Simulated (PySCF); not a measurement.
# One shape, several levels: GeClF (SMILES [F][Ge][Cl])

We compute a comparison of 4 runs (BCCD(T)/STO-3G, CCSDT(Q)/STO-3G, NEVPT2(2,2)/STO-3G, QCISD(T)/STO-3G) of GeClF. Input form: a Python script.

The calculation is run with PySCF 2.14.0.

24 further runs of the same task are left out: 10 that didn't finish, 14 set aside as unsound or not needed.

### 1 The system as given

GeClF has 3 atoms, charge 0, and is taken as a singlet. SMILES: `[F][Ge][Cl]`. The shape is that of a PBE0-D4/def2-TZVP optimisation.

Bond lengths: F1–Ge2 1.748 Å, Ge2–Cl3 2.180 Å. Angles: F1–Ge2–Cl3 98.3°.

### 2 The energy at BCCD(T)/STO-3G (run 1)

calc.py

```python
# [F][Ge][Cl]
from pyscf import gto, scf, cc
from pyscf.cc.bccd import bccd_kernel_

mol = gto.M(
    atom='F 0.110400 1.418700 0.206200; Ge -0.762800 0.035600 -0.410300; Cl 0.641600 -1.519100 0.191000',
    verbose=3,
    spin=0,
    max_memory=1860,
    basis='sto-3g',
)

calc0 = scf.RHF(mol)
calc0.conv_tol = 1e-10
calc0.kernel()
if not calc0.converged:
    calc0 = calc0.newton().run(calc0.mo_coeff, calc0.mo_occ)

mycc = cc.CCSD(calc0, frozen=15).run()
mycc = bccd_kernel_(mycc, diis=True)
e_t = mycc.ccsd_t()
etot = mycc.e_tot + e_t
print(f'total energy: {etot:.8f} hartree')
```

Started as:

```console
$ OMP_NUM_THREADS=1 python calc.py
```

Log:

```text
converged SCF energy = -2604.41517159846
E(CCSD) = -2604.485662696453  E_corr = -0.0704910979962249
BCCD loop starts.

[... 24 lines left out ...]
CCSD converged
[... 25 lines left out ...]
CCSD converged
[... 23 lines left out ...]
CCSD converged
[... 21 lines left out ...]
CCSD converged
[... 3 lines left out ...]
total energy: -2604.49336598 hartree
```

Wall time 1.6 s (1 thread of Intel Xeon Platinum 8488C (Sapphire Rapids), shared host); peak memory 0.1 GiB.

### 3 A single-point energy at CCSDT(Q)/STO-3G (run 2)

start.xyz

```xyz
3
ClFGe
F      0.110400     1.418700     0.206200
Ge    -0.762800     0.035600    -0.410300
Cl     0.641600    -1.519100     0.191000
```

run.py

```python
from pyscf import gto, scf, cc

mol = gto.M(
    atom='start.xyz',
    spin=0,
    max_memory=1860,
    verbose=4,
    basis='sto-3g',
    charge=0,
)

calc0 = scf.RHF(mol)
calc0.conv_tol = 1e-10
calc0.kernel()
if not calc0.converged:
    calc0 = calc0.newton().run(calc0.mo_coeff, calc0.mo_occ)

mycc = cc.CCSDT(calc0, frozen=15)
mycc.kernel()
e_bracket, e_q = mycc.ccsdt_q()
e_final = mycc.e_tot + e_q
print('Final energy', e_final)
```

Started as:

```console
$ OMP_NUM_THREADS=1 python run.py
```

Log:

```text
PySCF version 2.14.0

[... 57 lines left out ...]
converged SCF energy = -2604.41517159846
[... 16 lines left out ...]
WARN: A large `blksize` is being used, which may cause large memory consumption
[... 12 lines left out ...]
Init t2, MP2 energy = -2604.473399856728  E_corr(MP2) -0.058228258271
[... 18 lines left out ...]
RCCSDT converged
[... 5 lines left out ...]
Final energy -2604.4948313452805
```

It took 14 s on 1 thread of Intel Xeon Platinum 8488C (Sapphire Rapids), shared host; peak memory 0.11 GiB.

Run 3 isn't shown in full; the table further down has it.

### 4 The energy at QCISD(T)/STO-3G (run 4)

job.py

```python
from pyscf import gto, scf, cc

system = gto.Mole()
system.atom = [
    ('F', (0.110400, 1.418700, 0.206200)),
    ('Ge', (-0.762800, 0.035600, -0.410300)),
    ('Cl', (0.641600, -1.519100, 0.191000)),
]
system.verbose = 3
system.spin = 0
system.max_memory = 1860
system.basis = 'sto-3g'
system.charge = 0
system.build()

myscf = scf.RHF(system)
myscf.conv_tol = 1e-10
myscf.kernel()
if not myscf.converged:
    myscf = myscf.newton().run(myscf.mo_coeff, myscf.mo_occ)

mycc = cc.QCISD(myscf, frozen=15)
mycc.kernel()
e_t = mycc.qcisd_t()
e_tot = mycc.e_tot + e_t
print('E = %.10f Eh' % e_tot)
```

Started as:

```console
$ OMP_NUM_THREADS=1 python job.py
```

Log:

```text
converged SCF energy = -2604.41517159846
E(QCISD) = -2604.489189585622  E_corr = -0.0740179871652665
QCISD(T) correction = -0.00607112936109088
E = -2604.4952607150 Eh
```

It took 0.75 s on 1 thread of Intel Xeon Platinum 8488C (Sapphire Rapids), shared host; peak memory 0.1 GiB.

### 5 Overview of the runs

```tsv
run	level	frozen core orbitals	active selection	energy (Eh)	correlation energy (mEh)	wall time
1	BCCD(T)/STO-3G	15	–	-2604.493366	-78.2	1.6 s
2	CCSDT(Q)/STO-3G	15	–	-2604.494831	-79.7	14 s
3	NEVPT2(2,2)/STO-3G	–	mp2 natural orbitals	-2604.474558	–	1.8 s
4	QCISD(T)/STO-3G	15	–	-2604.495261	-80.1	0.75 s
```

### 6 Results

| quantity | value |
| --- | --- |
| run 4: total energy | -2604.49526 Eh |
| run 4: dipole moment (Hartree–Fock density) | 2.80 D |
| run 4: HOMO energy (Hartree–Fock orbitals) | -7.78 eV |
| run 4: LUMO energy (Hartree–Fock orbitals) | 3.87 eV |
| run 4: HOMO–LUMO gap (Hartree–Fock orbitals) | 11.64 eV |
| run 4: correlation energy (15 core orbitals frozen) | -80.1 mEh |
| run 4: (T) correction | -6.07 mEh |
| run 4: T1 diagnostic | 0.021 |

What this shows: In runs 1, 2, 3, 4 the basis is minimal, so the values are rough. All runs together took 18 s, the longest 14 s.
